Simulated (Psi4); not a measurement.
# BHBrCl (SMILES ClBBr): wB97M-D3(BJ)/6-31G

What is the electrostatic solvation energy at fixed shape (IEF-PCM, chlorobenzene) of BHBrCl at wB97M-D3(BJ)/6-31G? 

The results are computed with Psi4 1.11.

4 further runs of the same task are left out: 4 for a known fault of the program.

## (1) The molecule

BHBrCl: 4 atoms, total charge 0, spin state singlet. SMILES: `ClBBr`. The shape is that of a PBE0-D4/def2-TZVP optimisation.

Bond lengths: Cl1–B2 1.730 Å, B2–Br3 1.896 Å, B2–H4 1.186 Å. Angles: Cl1–B2–Br3 121.0°, Cl1–B2–H4 120.0°, Br3–B2–H4 119.0°.

## (2) The energy at wB97M-D3(BJ)/6-31G

Input file job.json:

```json
{
  "schema_name": "qcschema_input",
  "schema_version": 1,
  "molecule": {
    "schema_name": "qcschema_molecule",
    "schema_version": 2,
    "symbols": ["Cl", "B", "Br", "H"],
    "geometry": [-2.98784598, -1.06958499, 0.31652913, -0.01833034, 0.20087789, -0.18519316, 2.88995816, -1.25628993, 1.31543836, 0.22090898, 2.01123551, -1.48513576],
    "molecular_charge": 0,
    "molecular_multiplicity": 1,
    "fix_symmetry": "c1"
  },
  "driver": "energy",
  "model": {
    "method": "wb97m-d3bj",
    "basis": "6-31G"
  },
  "keywords": {
    "scf_type": "pk"
  }
}
```

The run is started by

```bash
$ psi4 --qcschema job.json -n 1 --memory 1600MB
```

stdout:

```text
Psi4 1.11 release

   => Loading Basis Set <=

    Name: 6-31G
    Role: ORBITAL
    Keyword: BASIS

   => WB97M-D3BJ: Empirical Dispersion <=

        s6 =       1.000000
        s8 =       0.390800
        a1 =       0.566000
        a2 =       3.128000

         ---------------------------------------------------------
                                   SCF
                              RKS Reference
                        1 Threads,   1525 MiB Core
         ---------------------------------------------------------

  ==> Geometry <==

    Molecular point group: c1
    Full point group: C1

    Geometry (in Bohr), charge = 0, multiplicity = 1:

       Center              X                  Y                   Z               Mass
    ------------   -----------------  -----------------  -----------------  -----------------
         CL          -3.969623098030    -0.018723728582    -0.567834992395    34.968852682000
         B           -1.000107458030     1.251739151418    -1.069557282395    11.009305360000
         BR           1.908181041970    -0.205428668582     0.431074237605    78.918337600000
         H           -0.760868138030     3.062096771418    -2.369499882395     1.007825032230

  Running in c1 symmetry.

  Rotational constants: A =      1.44064  B =      0.06822  C =      0.06514 [cm^-1]
  Rotational constants: A =  43189.37922  B =   2045.18657  C =   1952.71772 [MHz]
  Nuclear repulsion =  187.288101120429559

  Charge       = 0
  Multiplicity = 1
  Electrons    = 58
  Nalpha       = 29
  Nbeta        = 29

  ==> Algorithm <==

  SCF Algorithm Type is PK.
  DIIS enabled.
  MOM disabled.
  Fractional occupation disabled.
  Guess Type is SAD.
  Energy threshold   = 1.00e-06
  Density threshold  = 1.00e-06
  Integral threshold = 1.00e-12

  ==> Primary Basis <==

  Basis Set: 6-31G
    Blend: 6-31G
    Number of shells: 25
    Number of basis functions: 53
    Number of Cartesian functions: 53
    Spherical Harmonics?: false
    Max angular momentum: 2

  ==> DFT Potential <==

   => LibXC <=

    Version 7.1.2

   => Composite Functional: WB97M-D3BJ <=

    wB97M-V with D3(BJ) instead of VV10 dispersion

    Deriv               =              1
    GGA                 =           TRUE
    Meta                =           TRUE

    Exchange Hybrid     =           TRUE
    MP2 Hybrid          =          FALSE

   => Exchange-Correlation Functionals <=

    1.0000   wB97M-V exchange-correlation functional

   => Exact (HF) Exchange <=

    0.8500            HF,LR [omega = 0.3000]
    0.1500               HF

   => LibXC Density Thresholds  <==

    XC_HYB_MGGA_XC_WB97M_V:  1.00E-13

   => Molecular Quadrature <=

    Radial Scheme          =       TREUTLER
    Pruning Scheme         =           NONE
    Nuclear Scheme         =       TREUTLER

    Blocking Scheme        =         OCTREE
    BS radius alpha        =              1
    Pruning alpha          =              1
    Radial Points          =             75
    Spherical Points       =            302
    Total Points           =          84076
    Total Blocks           =            689
    Max Points             =            254
    Max Functions          =             52
    Weights Tolerance      =       1.00E-15

  ==> Integral Setup <==

  Using in-core PK algorithm.
   Calculation information:
      Number of atoms:                   4
      Number of AO shells:              25
      Number of primitives:             86
      Number of atomic orbitals:        53
      Number of basis functions:        53

      Integral cutoff                 1.00e-12
      Number of threads:                 1

  Performing in-core PK
  Using 3073788 doubles for integral storage.
  We computed 45235 shell quartets total.
  Whereas there are 52975 unique shell quartets.

  Computing range-separated integrals for PK
  We computed 45235 wK shell quartets total.
  Whereas there are 52975 wK unique shell quartets.

  ==> DiskJK: Disk-Based J/K Matrices <==

    J tasked:                  Yes
    K tasked:                  Yes
    wK tasked:                 Yes
    Omega:               3.000E-01
    Memory [MiB]:              926
    Schwarz Cutoff:          1E-12

  Cached 100.0% of DFT collocation blocks in 0.212 [GiB].

  Minimum eigenvalue in the overlap matrix is 1.1399872449E-03.
  Reciprocal condition number of the overlap matrix is 2.5434197451E-04.
    Using symmetric orthogonalization.

  ==> Pre-Iterations <==

  SCF Guess: Superposition of Atomic Densities via on-the-fly atomic UHF (no occupation information).

   -------------------------
    Irrep   Nso     Nmo
   -------------------------
     A         53      53
   -------------------------
    Total      53      53
   -------------------------

  ==> Iterations <==

                        Total Energy        Delta E     RMS |[F,P]|

   @RKS iter SAD: -3057.85255919218889   -3.05785e+03   0.00000e+00
   @RKS iter   1: -3059.25166842761064   -1.39911e+00   2.75157e-02 ADIIS/DIIS
   @RKS iter   2: -3059.36949591217672   -1.17827e-01   2.00803e-02 ADIIS/DIIS
   @RKS iter   3: -3059.51585007610220   -1.46354e-01   9.56649e-04 ADIIS/DIIS
   @RKS iter   4: -3059.51700757961544   -1.15750e-03   1.89546e-04 ADIIS/DIIS
   @RKS iter   5: -3059.51708619834926   -7.86187e-05   3.21697e-05 DIIS
   @RKS iter   6: -3059.51709098172614   -4.78338e-06   1.51384e-05 DIIS
   @RKS iter   7: -3059.51709182130890   -8.39583e-07   3.10622e-06 DIIS
   @RKS iter   8: -3059.51709188675113   -6.54422e-08   4.24321e-07 DIIS
  Energy and wave function converged.

  ==> Post-Iterations <==

   Electrons on quadrature grid:
      Ntotal   =   58.0000122168 ; deviation = 1.222e-05

    Orbital Energies [Eh]
    ---------------------

    Doubly Occupied:

       1A   -483.466867     2A   -101.890878     3A    -62.789506
       4A    -56.481199     5A    -56.479102     6A    -56.478279
       7A     -9.675147     8A     -8.884428     9A     -7.378352
      10A     -7.372626    11A     -7.369958    12A     -7.027655
      13A     -6.669780    14A     -6.661400    15A     -6.658278
      16A     -2.726570    17A     -2.724010    18A     -2.721936
      19A     -2.715010    20A     -2.714875    21A     -1.007335
      22A     -0.930267    23A     -0.637560    24A     -0.545498
      25A     -0.520426    26A     -0.486309    27A     -0.423490
      28A     -0.418533    29A     -0.403417

    Virtual:

      30A      0.003551    31A      0.123354    32A      0.184990
      33A      0.247903    34A      0.306627    35A      0.400215
      36A      0.401825    37A      0.405158    38A      0.475108
      39A      0.499823    40A      0.508289    41A      0.519388
      42A      0.561995    43A      0.595073    44A      0.671525
      45A      0.781473    46A      1.040594    47A      3.440572
      48A      4.001721    49A      4.006766    50A      4.006979
      51A      4.029071    52A      4.041538    53A     67.949626

    Final Occupation by Irrep:
              A
    DOCC [    29 ]
    NA   [    29 ]
    NB   [    29 ]

  @RKS Final Energy: -3059.51709188675113

   => Energetics <=

    Nuclear Repulsion Energy =            187.2881011204295589
    One-Electron Energy =               -4624.3276640227040843
    Two-Electron Energy =                1475.4801058634725450
    DFT Exchange-Correlation Energy =     -97.9539626255366187
    Empirical Dispersion Energy =          -0.0036722224127595
    VV10 Nonlocal Energy =                  0.0000000000000000
    Total Energy =                      -3059.5170918867506771

Computation Completed

Properties will be evaluated at   0.000000,   0.000000,   0.000000 [a0]

Properties computed using the SCF density matrix

 Multipole Moments:

 ------------------------------------------------------------------------------------
     Multipole            Electronic (a.u.)      Nuclear  (a.u.)        Total (a.u.)
 ------------------------------------------------------------------------------------

 L = 1.  Multiply by 2.5417464519 to convert [e a0] to [Debye]
 Dipole X            :          6.5348103           -6.4586616            0.0761487
 Dipole Y            :         -1.5616544            1.8124857            0.2508313
 Dipole Z            :          2.1090837           -2.2828828           -0.1737992
 Magnitude           :                                                    0.3145173

 ------------------------------------------------------------------------------------

	total time  =          4 seconds =       0.07 minutes

    Psi4 run time: 0:00:03.83
```

The result, in JSON:

```text
{
 "driver": "energy",
 "model": {
  "method": "wb97m-d3bj",
  "basis": "6-31G"
 },
 "success": true,
 "return_result": -3059.517091886751,
 "properties": {
  "calcinfo_nbasis": 53,
  "calcinfo_nmo": 53,
  "calcinfo_nalpha": 29,
  "calcinfo_nbeta": 29,
  "calcinfo_natom": 4,
  "nuclear_repulsion_energy": 187.28810112042956,
  "return_energy": -3059.517091886751,
  "scf_one_electron_energy": -4624.327664022704,
  "scf_two_electron_energy": 1475.4801058634725,
  "scf_xc_energy": -97.95396262553662,
  "scf_dispersion_correction_energy": -0.003672222412759541,
  "scf_dipole_moment": [0.07614869556200432, 0.25083131227439015, -0.17379918380399095],
  "scf_total_energy": -3059.517091886751,
  "scf_iterations": 8
 }
}
```

Wall time 4.8 s (1 thread of INTEL XEON PLATINUM 8581C at 2.30GHz (Emerald Rapids), shared host); peak memory 0.47 GiB.

(Part 1 of 2 ends here.)
